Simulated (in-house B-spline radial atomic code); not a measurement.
# Lr⁹⁷⁺: excited configurations

How much energy does it take to promote electrons of Lr⁹⁷⁺ to other shells? Each configuration is solved by itself and compared with the reference.

Program: in-house B-spline radial atomic code version 1. Level of theory: Dirac-Hartree-Fock, average of configuration, Fermi nucleus, basis-set limit. These are calculated values, not measurements, unless marked.

## 1. Starting point

```
element       : lawrencium (Z = 103)
charge        : +97
electrons     : 6
configuration : [He] 2s2 2p2
Hamiltonian   : Dirac-Coulomb
nucleus       : Fermi, rms radius 5.947 fm
```

The outer shells:

[He] 2s2 2p2
```
[He] core
2s [↑↓]
2p [↑ ][↑ ][  ]
```

The boxes draw the filling by Hund's rule, which heavy ions in jj coupling don't follow; these runs average over all states of the configuration.

Settings of the run:

```ini
Z = 103
electrons = 6.0
configuration = [He] 2s2 2p2
hamiltonian = dirac
method = hf
spin_polarised = False
nucleus = fermi
rms_radius = 5.946506266393366
mass_number = 266
atomic_mass = 266.119874
speed_of_light = 137.035999084
```

The reference is known from an earlier run: -18593.424111 hartree in all. Up to eight levels, counted from the top:

| orbital | occupation | energy (eV) | <r> (bohr) |
| --- | --- | --- | --- |
| 1s1/2 | 2 | -167920.9 | 0.01139 |
| 2s1/2 | 2 | -42296.2 | 0.04581 |
| 2p1/2 | 0.666667 | -41820.9 | 0.03621 |
| 2p3/2 | 1.33333 | -34541.4 | 0.04723 |

## 2. [He] 2s2 2p1 3d1

Changes to the settings of step 1:

```diff
@@ -2,3 +2,3 @@
 electrons = 6.0
-configuration = [He] 2s2 2p2
+configuration = [He] 2s2 2p1 3d1
 hamiltonian = dirac
```

Results of the run (chosen fields of its result record, rounded):

```text
{
  "status": "converged",
  "iterations": 7,
  "energy [hartree]": {"total": -17785.1933121, "kinetic": 26229.5352426, "nuclear": -44381.7135781, "coulomb": 486.965353401, "exact_exchange": -119.980330068},
  "breit [hartree]": {"gaunt": 26.06869, "retardation": -1.123895, "frequency_dependence": -0.169505},
  "qed [hartree]": {"self_energy": 50.27757, "uehling": -15.84673, "wichmann_kroll": 0.9373528},
  "recoil [hartree]": 0.03381808,
  "total_with_corrections [hartree]": -17725.0160133,
  "orbitals [hartree, bohr; first row names the columns]": [
    ["name", "occ", "eps", "<r>"],
    ["1s1/2", 2.0, -6188.0746, 0.011385],
    ["2s1/2", 2.0, -1561.9474, 0.045692],
    ["2p1/2", 0.33333, -1547.4797, 0.036079],
    ["2p3/2", 0.66667, -1278.1208, 0.047045],
    ["3d3/2", 0.4, -560.57564, 0.098996],
    ["3d5/2", 0.6, -543.37823, 0.1039]
  ],
  "sum_r [bohr^k]": {"-1": 431.254, "1": 0.2594805, "2": 0.01977016},
  "energy_minus_base [hartree]": 808.230799,
  "energy_minus_base_with_corrections [hartree]": 805.451537
}
```

Wall time 0.4 s (1 thread, shared host).

energy_minus_base is the energy less that of the reference run.

Radial density 4πr²n(r) and radial functions P(r) = rR(r):

| r (bohr) | 4πr²n | 2p3/2 | 3d5/2 |
| --- | --- | --- | --- |
| 0.000822 | 32.30 | 0.0236 | 0.0001 |
| 0.00113 | 46.53 | 0.0418 | 0.0002 |
| 0.00156 | 65.47 | 0.0744 | 0.0005 |
| 0.00215 | 88.65 | 0.1308 | 0.0011 |
| 0.00296 | 114.2 | 0.2271 | 0.0028 |
| 0.00408 | 137.6 | 0.3888 | 0.0069 |
| 0.00563 | 151.2 | 0.6529 | 0.0167 |
| 0.00776 | 146.6 | 1.0624 | 0.0396 |
| 0.0107 | 121.1 | 1.6612 | 0.0911 |
| 0.0147 | 85.76 | 2.4466 | 0.2007 |
| 0.0203 | 61.95 | 3.3579 | 0.4255 |
| 0.0280 | 62.47 | 4.1404 | 0.8389 |
| 0.0385 | 68.31 | 4.4136 | 1.4952 |
| 0.0531 | 53.95 | 3.8569 | 2.3515 |
| 0.0732 | 28.55 | 2.5610 | 3.0865 |
| 0.101 | 13.12 | 1.1617 | 3.1602 |
| 0.139 | 5.312 | 0.3161 | 2.3021 |
| 0.191 | 1.048 | 0.0428 | 1.0565 |
| 0.264 | 0.05557 | 0.0021 | 0.2482 |
| 0.364 | 0.0004952 | 0.0000 | 0.0239 |

Clear maxima of the radial density (full grid of the record): 0.0066, 0.038 bohr.

X-ray form factor of the spherical density:

| sinθ/λ (1/Å) | f (electrons) |
| --- | --- |
| 0 | 6.000 |
| 0.1 | 5.999 |
| 0.2 | 5.994 |
| 0.3 | 5.987 |
| 0.4 | 5.977 |
| 0.6 | 5.948 |
| 0.8 | 5.909 |
| 1 | 5.859 |
| 1.4 | 5.730 |
| 1.8 | 5.570 |
| 2.5 | 5.235 |
| 4 | 4.439 |
| 6 | 3.506 |

## 3. Configuration [He] 2s1 2p2 5f1

Changes to the settings of step 2:

```diff
@@ -2,3 +2,3 @@
 electrons = 6.0
-configuration = [He] 2s2 2p1 3d1
+configuration = [He] 2s1 2p2 5f1
 hamiltonian = dirac
```

Main fields:

```text
{
  "status": "converged",
  "iterations": 6,
  "energy [hartree]": {"total": -17233.9999326, "kinetic": 25082.0873723, "nuclear": -42650.456181, "coulomb": 435.56493131, "exact_exchange": -101.196055242},
  "breit [hartree]": {"gaunt": 26.1885, "retardation": -1.318011, "frequency_dependence": -0.4635275},
  "qed [hartree]": {"self_energy": 46.9187, "uehling": -14.71695, "wichmann_kroll": 0.8762729},
  "recoil [hartree]": 0.03019913,
  "total_with_corrections [hartree]": -17176.4847487,
  "orbitals [hartree, bohr; first row names the columns]": [
    ["name", "occ", "eps", "<r>"],
    ["1s1/2", 2.0, -6194.3148, 0.011391],
    ["2s1/2", 1.0, -1570.2432, 0.04565],
    ["2p1/2", 0.66667, -1553.0603, 0.036053],
    ["2p3/2", 1.3333, -1282.8822, 0.047032],
    ["5f5/2", 0.42857, -195.85993, 0.31251],
    ["5f7/2", 0.57143, -194.13647, 0.31621]
  ],
  "sum_r [bohr^k]": {"-1": 414.4169, "1": 0.4698054, "2": 0.1201843},
  "energy_minus_base [hartree]": 1359.42418,
  "energy_minus_base_with_corrections [hartree]": 1353.9828
}
```

Wall time 0.33 s (1 thread, shared host).

## 4. Run with [He] 2s1 2p3

Changes to the settings of step 3:

```diff
@@ -2,3 +2,3 @@
 electrons = 6.0
-configuration = [He] 2s1 2p2 5f1
+configuration = [He] 2s1 2p3
 hamiltonian = dirac
```

Main fields:

```text
{
  "status": "converged",
  "iterations": 6,
  "energy [hartree]": {"total": -18395.8461138, "kinetic": 26603.0772105, "nuclear": -45429.0143279, "coulomb": 544.317916805, "exact_exchange": -114.226913189},
  "breit [hartree]": {"gaunt": 29.52633, "retardation": -1.818908, "frequency_dependence": -0.7070679},
  "qed [hartree]": {"self_energy": 47.47417, "uehling": -14.79743, "wichmann_kroll": 0.8826495},
  "recoil [hartree]": 0.02999802,
  "total_with_corrections [hartree]": -18335.2563752,
  "orbitals [hartree, bohr; first row names the columns]": [
    ["name", "occ", "eps", "<r>"],
    ["1s1/2", 2.0, -6169.7649, 0.011398],
    ["2s1/2", 1.0, -1555.8617, 0.045801],
    ["2p1/2", 1.0, -1535.4674, 0.03621],
    ["2p3/2", 2.0, -1267.4481, 0.047268]
  ],
  "sum_r [bohr^k]": {"-1": 441.3943, "1": 0.1993423, "2": 0.01003589},
  "energy_minus_base [hartree]": 197.577998,
  "energy_minus_base_with_corrections [hartree]": 195.211175
}
```

Run time: 0.17 s. Hardware: 1 thread, shared host.

## 5. Run with [He] 2s1 2p2 6g1

Changes to the settings of step 4:

```diff
@@ -2,3 +2,3 @@
 electrons = 6.0
-configuration = [He] 2s1 2p3
+configuration = [He] 2s1 2p2 6g1
 hamiltonian = dirac
```

Main fields:

```text
{
  "status": "converged",
  "iterations": 6,
  "energy [hartree]": {"total": -17173.6373777, "kinetic": 25018.4432788, "nuclear": -42520.1753244, "coulomb": 429.266858823, "exact_exchange": -101.172190976},
  "breit [hartree]": {"gaunt": 26.18329, "retardation": -1.316817, "frequency_dependence": -0.4639218},
  "qed [hartree]": {"self_energy": 46.91841, "uehling": -14.71701, "wichmann_kroll": 0.8762765},
  "recoil [hartree]": 0.03007445,
  "total_with_corrections [hartree]": -17116.1270711,
  "orbitals [hartree, bohr; first row names the columns]": [
    ["name", "occ", "eps", "<r>"],
    ["1s1/2", 2.0, -6195.5805, 0.011391],
    ["2s1/2", 1.0, -1571.4908, 0.045649],
    ["2p1/2", 0.66667, -1554.3164, 0.036052],
    ["2p3/2", 1.3333, -1284.1256, 0.047029],
    ["6g7/2", 0.44444, -134.83713, 0.44168],
    ["6g9/2", 0.55556, -134.25286, 0.44438]
  ],
  "sum_r [bohr^k]": {"-1": 413.152, "1": 0.5983488, "2": 0.2289502},
  "energy_minus_base [hartree]": 1419.78673,
  "energy_minus_base_with_corrections [hartree]": 1414.34048
}
```

It took 0.43 s on 1 thread, shared host.

## 6. Configuration [He] 2s2 2p1 6g1

Changes to the settings of step 5:

```diff
@@ -2,3 +2,3 @@
 electrons = 6.0
-configuration = [He] 2s1 2p2 6g1
+configuration = [He] 2s2 2p1 6g1
 hamiltonian = dirac
```

Main fields:

```text
{
  "status": "converged",
  "iterations": 7,
  "energy [hartree]": {"total": -17369.4507752, "kinetic": 25787.0276975, "nuclear": -43481.7846698, "coulomb": 444.484506686, "exact_exchange": -119.178309548},
  "breit [hartree]": {"gaunt": 25.8909, "retardation": -1.084722, "frequency_dependence": -0.1739824},
  "qed [hartree]": {"self_energy": 50.2602, "uehling": -15.84968, "wichmann_kroll": 0.9375121},
  "recoil [hartree]": 0.03311451,
  "total_with_corrections [hartree]": -17309.4374274,
  "orbitals [hartree, bohr; first row names the columns]": [
    ["name", "occ", "eps", "<r>"],
    ["1s1/2", 2.0, -6196.8319, 0.011385],
    ["2s1/2", 2.0, -1569.9986, 0.045662],
    ["2p1/2", 0.33333, -1555.7668, 0.036053],
    ["2p3/2", 0.66667, -1286.0733, 0.046996],
    ["6g7/2", 0.44444, -134.83708, 0.44168],
    ["6g9/2", 0.55556, -134.25273, 0.44438]
  ],
  "sum_r [bohr^k]": {"-1": 422.5169, "1": 0.6006206, "2": 0.2291407},
  "energy_minus_base [hartree]": 1223.97334,
  "energy_minus_base_with_corrections [hartree]": 1221.03012
}
```

Run time: 0.35 s. Hardware: 1 thread, shared host.

## 7. All configurations in order

| net move | configuration | energy above the reference (eV) | with Breit, QED, recoil (eV) | largest <r> (bohr) |
| --- | --- | --- | --- | --- |
| 2s → 2p | [He] 2s1 2p3 | 5376.37 | 5311.97 | 0.0473 |
| 2p → 3d | [He] 2s2 2p1 3d1 | 21993.1 | 21917.5 | 0.104 |
| 2p → 6g | [He] 2s2 2p1 6g1 | 33306.0 | 33225.9 | 0.444 |
| 2s → 5f | [He] 2s1 2p2 5f1 | 36991.8 | 36843.7 | 0.316 |
| 2s → 6g | [He] 2s1 2p2 6g1 | 38634.4 | 38486.2 | 0.444 |

Quantum defects of the promoted electron, δ = n − ζ/√(−2ε) with ζ = 98 and ε its orbital energy in hartree:

| promotion | δ |
| --- | --- |
| 2p → 3d | 0.046 |
| 2p → 6g | 0.025 |
| 2s → 5f | 0.036 |
| 2s → 6g | 0.025 |

At the bottom stands 2s → 2p (5376.37 eV), at the top 2s → 6g (38634.4 eV). Koopmans' estimate of the ionisation threshold is 34541.4 eV; 2 configurations exceed it by over 2 % and could autoionise. Of those tabulated, the defect is largest for 3d (0.05) and least for 6g (0.03); at this charge much of the defect is relativistic. These are averages over configurations, without correlation, not spectroscopic levels.
